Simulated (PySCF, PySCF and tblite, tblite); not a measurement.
# C8H9NO: a path driven as a shift of bonds, and NMR exchange

Aim: the barrier and rate of a shift of bonds in C8H9NO (`C/N=C/c1ccccc1O`), and what it does to NMR lines.

Programs: PySCF 2.14.0 with density-fitted response routines of our own, and tblite 0.8.0. All values are computed, except where a source is named. Atoms count from 0 throughout.

### Step 1. The molecule as given

19 atoms, charge 0, multiplicity 1; geometry from: force field or distance geometry start.

Bonds of the start (Å): C0–H10 1.13, C0–H11 1.12, C0–H12 1.10, C0–N1 1.45, C2–C3 1.48, C2–H13 1.07, C3–C4 1.39, C3–C8 1.38, C4–C5 1.40, C4–H14 1.10, C5–C6 1.39, C5–H15 1.08, C6–C7 1.40, C6–H16 1.06, C7–C8 1.37, C7–H17 1.09, C8–O9 1.39, N1–C2 1.29, O9–H18 1.02.

### Step 2. GFN2-xTB relaxation, start minimum

The job: settings as JSON, then the geometry in Å.

```
{"job": {"xc": "GFN2-xTB", "basis": "xTB", "kind": "relax"}, "charge": 0, "multiplicity": 1}
C     -0.419200     0.662100     2.833700
N      0.010200     0.390700     1.478700
C     -0.722900    -0.169200     0.582500
C     -0.085700    -0.353700    -0.737800
C     -0.818100    -0.950700    -1.759500
C     -0.226200    -1.143400    -3.016400
C      1.093800    -0.749200    -3.223600
C      1.803300    -0.165400    -2.165400
C      1.226300     0.023500    -0.933500
O      2.003200     0.613900     0.050600
H     -0.729200     1.747400     2.844300
H     -1.307000     0.042400     3.114400
H      0.369400     0.541500     3.597500
H     -1.731600    -0.447600     0.786600
H     -1.861500    -1.249200    -1.600000
H     -0.796400    -1.600000    -3.808900
H      1.562600    -0.891800    -4.167400
H      2.834400     0.140300    -2.309500
H      2.169100     0.049100     0.879700
```

Launch:

```console
> OMP_NUM_THREADS=1 python ens_run.py task.json out
```

This one command runs the whole study; its stages follow in the order run.

The program printed:

```text
step      E/eV     max force
  0    -779.73273    2.742
  1    -779.94331    1.949
  2    -780.01261    1.035
  3    -780.07555    0.687
  4    -780.12323    0.625
  5    -780.16347    0.630
  6    -780.20905    0.722
  7    -780.25710    0.768
  8    -780.31554    0.748
  9    -780.37940    0.611
 10    -780.44455    0.587
 11    -780.49929    0.492
 12    -780.48954    1.509
 13    -780.53389    0.453
 14    -780.54617    0.225
 15    -780.55320    0.208
 16    -780.56536    0.216
 17    -780.56968    0.183
 18    -780.57538    0.127
 19    -780.57852    0.138
 20    -780.58172    0.136
 21    -780.58430    0.117
 22    -780.58670    0.105
 23    -780.58889    0.106
 24    -780.59091    0.113
 25    -780.59247    0.099
 26    -780.59370    0.072
 27    -780.59499    0.078
 28    -780.59669    0.111
 29    -780.59861    0.106
 30    -780.60013    0.084
 31    -780.60121    0.075
 32    -780.60223    0.077
 33    -780.60328    0.086
 34    -780.60429    0.065
 35    -780.60513    0.058
 36    -780.60586    0.057
 37    -780.60656    0.077
 38    -780.60721    0.065
 39    -780.60774    0.056
 40    -780.60823    0.053
 41    -780.60881    0.067
 42    -780.60951    0.090
 43    -780.61018    0.079
 44    -780.61067    0.045
 45    -780.61102    0.046
 46    -780.61136    0.060
 47    -780.61178    0.059
 48    -780.61224    0.041
 49    -780.61267    0.041
 50    -780.61303    0.045
 51    -780.61335    0.044
 52    -780.61364    0.035
 53    -780.61390    0.027
 54    -780.61412    0.035
 55    -780.61434    0.043
 56    -780.61459    0.045
 57    -780.61489    0.042
 58    -780.61523    0.037
 59    -780.61558    0.044
 60    -780.61597    0.051
 61    -780.61645    0.058
 62    -780.61706    0.059
 63    -780.61780    0.063
 64    -780.61868    0.055
 65    -780.61920    0.051
 66    -780.61961    0.035
 67    -780.61986    0.036
 68    -780.62003    0.038
 69    -780.62012    0.026
 70    -780.62016    0.024
 71    -780.62020    0.018
 72    -780.62022    0.012
 73    -780.62024    0.009
 74    -780.62025    0.009
 75    -780.62027    0.009
 76    -780.62028    0.009
 77    -780.62029    0.009
 78    -780.62031    0.010
 79    -780.62033    0.010
 80    -780.62035    0.010
 81    -780.62038    0.012
 82    -780.62040    0.009
 83    -780.62042    0.010
 84    -780.62043    0.010
 85    -780.62044    0.010
 86    -780.62045    0.010
 87    -780.62047    0.008
 88    -780.62048    0.008
 89    -780.62050    0.009
 90    -780.62052    0.010
 91    -780.62053    0.009
 92    -780.62055    0.010
 93    -780.62057    0.009
 94    -780.62059    0.009
 95    -780.62060    0.008
 96    -780.62061    0.008
 97    -780.62062    0.007
 98    -780.62063    0.011
 99    -780.62064    0.010
100    -780.62065    0.006
101    -780.62065    0.005
102    -780.62065    0.004
103    -780.62066    0.004
104    -780.62066    0.004
105    -780.62066    0.002
```

The energy fell by 0.888 eV, and the atoms moved 0.28 Å (root mean square).

### Step 3. Relaxed scan, to the middle

The job: settings as JSON, then the geometry in Å.

```
{"job": {"xc": "GFN2-xTB", "basis": "xTB", "coordinate": [["d", [18, 9], 1], ["d", [18, 1], -1]], "kind": "drive"}, "charge": 0, "multiplicity": 1}
C     -0.497061     0.602750     2.849352
N      0.098540     0.398478     1.568736
C     -0.557171    -0.129589     0.618771
C      0.017242    -0.350388    -0.689669
C     -0.754517    -0.937315    -1.696033
C     -0.235820    -1.161368    -2.951987
C      1.077564    -0.798077    -3.226054
C      1.860868    -0.217484    -2.251749
C      1.349723     0.015803    -0.973987
O      2.141543     0.580768    -0.056779
H     -0.450162     1.667442     3.084919
H     -1.539340     0.262627     2.903314
H      0.097252     0.071120     3.594686
H     -1.602330    -0.447525     0.745146
H     -1.774974    -1.215681    -1.472424
H     -0.844343    -1.615868    -3.718691
H      1.489265    -0.971515    -4.209184
H      2.881579     0.069144    -2.450750
H      1.616682     0.667511     0.778257
```

The program printed:

```text
point  coordinate     E/eV
  0     -0.572     -780.59516
  1     -0.400     -780.51873
  2     -0.216     -780.40574
  3     -0.016     -780.30821
```

The highest point is number 3, 6.6 kcal/mol above the first.

### Step 4. Relaxed scan, from the middle, back

The job: settings as JSON, then the geometry in Å.

```
{"job": {"xc": "GFN2-xTB", "basis": "xTB", "coordinate": [["d", [18, 9], 1], ["d", [18, 1], -1]], "kind": "drive"}, "charge": 0, "multiplicity": 1}
C     -0.374280     0.638986     2.820513
N      0.112818     0.381084     1.502913
C     -0.595230    -0.159062     0.575287
C     -0.034541    -0.378919    -0.712370
C     -0.780691    -0.962626    -1.746753
C     -0.224309    -1.165144    -2.982307
C      1.101989    -0.782978    -3.210301
C      1.859266    -0.208658    -2.222594
C      1.321615     0.015123    -0.937347
O      2.023344     0.557452     0.007491
H     -0.299329     1.707767     3.029120
H     -1.414549     0.319238     2.938510
H      0.250292     0.113217     3.545061
H     -1.632365    -0.454483     0.760386
H     -1.804270    -1.249813    -1.548668
H     -0.797974    -1.614414    -3.778297
H      1.535818    -0.943300    -4.186705
H      2.881967     0.084327    -2.405466
H      1.231505     0.593126     0.965026
```

The program printed:

```text
point  coordinate     E/eV
  0     -0.133     -780.35856
  1     -0.228     -780.41290
  2     -0.319     -780.46941
  3     -0.407     -780.52234
  4     -0.491     -780.56366
  5     -0.576     -780.59638
  6     -0.657     -780.61343
  7     -0.742     -780.62020
```

### Step 5. Relaxed scan, from the middle, on

job is that of step 4.

The program printed:

```text
point  coordinate     E/eV
  0      0.070     -780.28591
  1      0.172     -780.27619
  2      0.271     -780.27902
  3      0.367     -780.28650
  4      0.459     -780.29204
  5      0.550     -780.29191
  6      0.642     -780.28711
  7      0.732     -780.27305
```

The highest point is number 7, 0.3 kcal/mol above the first.

### Step 6. Nudged elastic band, leg 1

The job: settings as JSON, then the geometry in Å.

```
{"job": {"xc": "GFN2-xTB", "basis": "xTB", "kind": "neb"}, "charge": 0, "multiplicity": 1}
C     -0.491599     0.608648     2.848374
N      0.098401     0.402056     1.565696
C     -0.559813    -0.128669     0.618913
C      0.011674    -0.350733    -0.690644
C     -0.762543    -0.934842    -1.696895
C     -0.245380    -1.159530    -2.953414
C      1.069047    -0.800349    -3.228042
C      1.854663    -0.222689    -2.253934
C      1.344979     0.011961    -0.975898
O      2.139436     0.574313    -0.059479
H     -0.451166     1.674850     3.078428
H     -1.530852     0.260931     2.909946
H      0.111339     0.085539     3.592700
H     -1.604154    -0.447831     0.748727
H     -1.783740    -1.210643    -1.473272
H     -0.856151    -1.611081    -3.720145
H      1.479772    -0.974257    -4.211477
H      2.876047     0.061396    -2.453081
H      1.615040     0.663731     0.775766
```

The program printed:

```text
image   E - E0 / eV
  0       0.0000
  1       0.0121
  2       0.1039
  3       0.3455
  4       0.3280
  5       0.3310
  6       0.3269
```

The highest point is number 3, 8.0 kcal/mol above the first.

### Step 7. Saddle search, leg 1

The job: settings as JSON, then the geometry in Å.

```
{"job": {"xc": "GFN2-xTB", "basis": "xTB", "kind": "saddle"}, "charge": 0, "multiplicity": 1}
C     -0.588952     0.831965     3.228673
N     -0.122928     0.563355     1.903442
C     -0.825741     0.019933     0.961041
C     -0.264360    -0.193986    -0.316295
C     -1.009788    -0.777813    -1.358049
C     -0.456725    -0.980270    -2.590794
C      0.875387    -0.601302    -2.820616
C      1.632168    -0.029816    -1.836033
C      1.101762     0.202219    -0.538642
O      1.795534     0.735613     0.394757
H     -0.518807     1.902793     3.430892
H     -1.625927     0.511550     3.367278
H      0.042050     0.312510     3.952368
H     -1.859591    -0.277848     1.146873
H     -2.034118    -1.061950    -1.159095
H     -1.033063    -1.426166    -3.387276
H      1.306180    -0.767272    -3.798612
H      2.655574     0.257799    -2.025251
H      0.931346     0.778685     1.445338
```

The program printed:

```text
step      E/eV     max force
  0    -780.27517   0.0532
  1    -780.27724   0.0041
  2    -780.27724   0.0010
lowest wavenumbers (cm-1): -856.5 84.3 122.5 188.4 212.8 219.0
```

Point group Cs; 1 imaginary mode, 856i cm⁻¹, carried by H18. Steps downhill from it reached both ends.

### Step 8. Shieldings, start: PBE0/pcSseg-1

The job: settings as JSON, then the geometry in Å.

```
{"job": {"kind": "nmr", "xc": "PBE0", "basis": "pcSseg-1", "pop": false}, "charge": 0, "multiplicity": 1}
C     -0.497061     0.602750     2.849352
N      0.098540     0.398478     1.568736
C     -0.557171    -0.129589     0.618771
C      0.017242    -0.350388    -0.689669
C     -0.754517    -0.937315    -1.696033
C     -0.235820    -1.161368    -2.951987
C      1.077564    -0.798077    -3.226054
C      1.860868    -0.217484    -2.251749
C      1.349723     0.015803    -0.973987
O      2.141543     0.580768    -0.056779
H     -0.450162     1.667442     3.084919
H     -1.539340     0.262627     2.903314
H      0.097252     0.071120     3.594686
H     -1.602330    -0.447525     0.745146
H     -1.774974    -1.215681    -1.472424
H     -0.844343    -1.615868    -3.718691
H      1.489265    -0.971515    -4.209184
H      2.881579     0.069144    -2.450750
H      1.616682     0.667511     0.778257
```

The program printed:

```text
coarse grid: 16416 points
cycle   1  E = -439.5320393338  dE =  1.838e+00  |g| = 6.331e-01  |ddm| = 4.333e+00
cycle   2  E = -439.4577574889  dE =  7.428e-02  |g| = 9.065e-01  |ddm| = 1.500e+00
cycle   3  E = -439.6100425297  dE = -1.523e-01  |g| = 1.461e-01  |ddm| = 9.786e-01
cycle   4  E = -439.6146891126  dE = -4.647e-03  |g| = 4.354e-02  |ddm| = 1.910e-01
cycle   5  E = -439.6150551524  dE = -3.660e-04  |g| = 2.126e-02  |ddm| = 5.844e-02
cycle   6  E = -439.6151602179  dE = -1.051e-04  |g| = 5.262e-03  |ddm| = 2.348e-02
cycle   7  E = -439.6151658985  dE = -5.681e-06  |g| = 1.614e-03  |ddm| = 5.171e-03
final grid: 160216 points
cycle   8  E = -439.6812117207  dE = -3.998e-05  |g| = 1.107e-02  |ddm| = 5.174e-02
cycle   9  E = -439.6811763554  dE =  3.537e-05  |g| = 1.746e-02  |ddm| = 2.621e-02
cycle  10  E = -439.6812375535  dE = -6.120e-05  |g| = 2.023e-03  |ddm| = 1.632e-02
cycle  11  E = -439.6812384433  dE = -8.898e-07  |g| = 3.746e-04  |ddm| = 2.083e-03
cycle  12  E = -439.6812384631  dE = -1.977e-08  |g| = 2.249e-04  |ddm| = 5.476e-04
cycle  13  E = -439.6812384739  dE = -1.082e-08  |g| = 4.215e-05  |ddm| = 2.023e-04
cycle  14  E = -439.6812384742  dE = -2.734e-10  |g| = 2.148e-05  |ddm| = 5.675e-05
converged SCF energy = -439.6812384742

GIAO shielding tensors (ppm)
atom      isotropic    diamagn.    paramagn.     s11        s22        s33       span
  0 C      137.506     244.481    -106.975    110.844    122.377    179.296     68.452
  1 N      -53.038     332.415    -385.454   -354.685    -55.746    251.316    606.002
  2 C       15.784     253.257    -237.473    -73.573     31.779     89.147    162.720
  3 C       65.019     265.327    -200.308     -2.363     22.625    174.794    177.156
  4 C       49.442     249.524    -200.082    -53.362     35.175    166.512    219.875
  5 C       64.871     253.456    -188.585    -38.172     54.777    178.008    216.180
  6 C       48.539     254.393    -205.854    -62.381     31.997    176.000    238.381
  7 C       64.070     253.232    -189.162    -22.844     50.961    164.092    186.936
  8 C       16.758     245.526    -228.768    -59.063     -8.462    117.798    176.862
  9 O      188.013     394.488    -206.475     88.937    179.790    295.311    206.374
 10 H       27.640      28.133      -0.493     24.115     26.415     32.389      8.275
 11 H       28.545      28.812      -0.267     25.990     27.111     32.534      6.544
 12 H       27.640      27.886      -0.246     24.116     26.414     32.390      8.274
 13 H       23.306      33.943     -10.637     21.231     22.579     26.109      4.878
 14 H       24.344      32.818      -8.473     21.250     23.968     27.816      6.566
 15 H       24.670      29.543      -4.873     21.309     25.709     26.992      5.682
 16 H       24.125      28.333      -4.208     21.019     24.560     26.796      5.776
 17 H       24.474      29.791      -5.317     20.957     24.628     27.838      6.881
 18 H       18.611      33.137     -14.526      3.169     17.421     35.243     32.075
```

Run time: 69 s. Hardware: 1 thread of Arm Neoverse N1, shared host; peak memory 0.98 GiB.

Key values: HOMO -6.39 eV, LUMO -1.34 eV; dipole 2.60 D.

### Step 9. Shieldings, saddle of leg 1: PBE0/pcSseg-1

The job: settings as JSON, then the geometry in Å.

```
{"job": {"kind": "nmr", "xc": "PBE0", "basis": "pcSseg-1", "pop": false}, "charge": 0, "multiplicity": 1}
C     -0.578837     0.832063     3.223804
N     -0.126550     0.562551     1.896520
C     -0.836296     0.020252     0.958495
C     -0.274064    -0.195069    -0.317177
C     -1.014875    -0.781683    -1.360742
C     -0.454235    -0.982852    -2.590500
C      0.877887    -0.599246    -2.815249
C      1.629553    -0.027093    -1.828567
C      1.092812     0.202726    -0.534721
O      1.788560     0.737744     0.395522
H     -0.494086     1.901490     3.427541
H     -1.617480     0.521143     3.363929
H      0.053709     0.302155     3.938964
H     -1.870242    -0.271613     1.151326
H     -2.039278    -1.069684    -1.166031
H     -1.024066    -1.432725    -3.389008
H      1.312095    -0.762708    -3.791647
H      2.653571     0.267300    -2.002861
H      0.921821     0.775249     1.440402
```

The program printed:

```text
coarse grid: 16416 points
cycle   1  E = -439.4758277370  dE =  1.912e+00  |g| = 7.738e-01  |ddm| = 4.300e+00
cycle   2  E = -438.8938576240  dE =  5.820e-01  |g| = 1.764e+00  |ddm| = 2.858e+00
cycle   3  E = -439.5860904534  dE = -6.922e-01  |g| = 2.707e-01  |ddm| = 2.347e+00
cycle   4  E = -439.6030480261  dE = -1.696e-02  |g| = 9.811e-02  |ddm| = 3.589e-01
cycle   5  E = -439.6048989860  dE = -1.851e-03  |g| = 4.489e-02  |ddm| = 1.170e-01
cycle   6  E = -439.6054152095  dE = -5.162e-04  |g| = 9.335e-03  |ddm| = 5.497e-02
cycle   7  E = -439.6054361052  dE = -2.090e-05  |g| = 3.564e-03  |ddm| = 1.065e-02
cycle   8  E = -439.6054389696  dE = -2.864e-06  |g| = 7.957e-04  |ddm| = 3.379e-03
final grid: 160216 points
cycle   9  E = -439.6733585787  dE = -3.510e-05  |g| = 1.277e-02  |ddm| = 5.012e-02
cycle  10  E = -439.6732775234  dE =  8.106e-05  |g| = 2.403e-02  |ddm| = 3.464e-02
cycle  11  E = -439.6733915893  dE = -1.141e-04  |g| = 2.764e-03  |ddm| = 2.517e-02
cycle  12  E = -439.6733933148  dE = -1.725e-06  |g| = 3.738e-04  |ddm| = 3.196e-03
cycle  13  E = -439.6733933357  dE = -2.090e-08  |g| = 2.270e-04  |ddm| = 5.805e-04
cycle  14  E = -439.6733933501  dE = -1.444e-08  |g| = 3.338e-05  |ddm| = 2.879e-04
cycle  15  E = -439.6733933504  dE = -2.502e-10  |g| = 1.531e-05  |ddm| = 5.024e-05
converged SCF energy = -439.6733933504

GIAO shielding tensors (ppm)
atom      isotropic    diamagn.    paramagn.     s11        s22        s33       span
  0 C      147.315     241.589     -94.274    126.503    131.077    184.365     57.862
  1 N       73.158     333.669    -260.511    -98.188     83.702    233.959    332.147
  2 C       16.019     252.518    -236.499    -66.346      7.878    106.526    172.872
  3 C       69.748     265.958    -196.211     -1.293     26.310    184.227    185.520
  4 C       50.247     249.343    -199.096    -54.633     42.203    163.172    217.805
  5 C       70.092     253.912    -183.820    -28.781     63.070    175.987    204.768
  6 C       45.044     254.538    -209.494    -70.649     32.891    172.889    243.538
  7 C       58.622     253.786    -195.164    -27.721     49.310    154.277    181.998
  8 C        3.910     244.123    -240.213    -56.034    -48.145    115.909    171.943
  9 O       30.316     404.191    -373.876   -147.004    -85.571    323.522    470.526
 10 H       28.015      26.553       1.463     23.742     26.295     34.008     10.267
 11 H       28.730      27.442       1.289     25.489     27.586     33.116      7.627
 12 H       28.015      26.552       1.463     23.741     26.297     34.007     10.266
 13 H       23.717      33.343      -9.626     20.991     22.499     27.661      6.671
 14 H       24.606      32.409      -7.803     21.829     23.988     28.000      6.171
 15 H       25.104      30.027      -4.923     21.946     25.876     27.489      5.543
 16 H       24.165      29.082      -4.917     21.417     24.126     26.953      5.536
 17 H       24.574      30.713      -6.139     21.701     24.345     27.676      5.975
 18 H        9.847      28.320     -18.473     -7.811      5.957     31.394     39.205
```

Run time: 69 s. Hardware: 1 thread of Arm Neoverse N1, shared host; peak memory 1 GiB.

In short: HOMO -5.84 eV, LUMO -1.62 eV; dipole 4.16 D.

(Continued in part 2 of 2.)
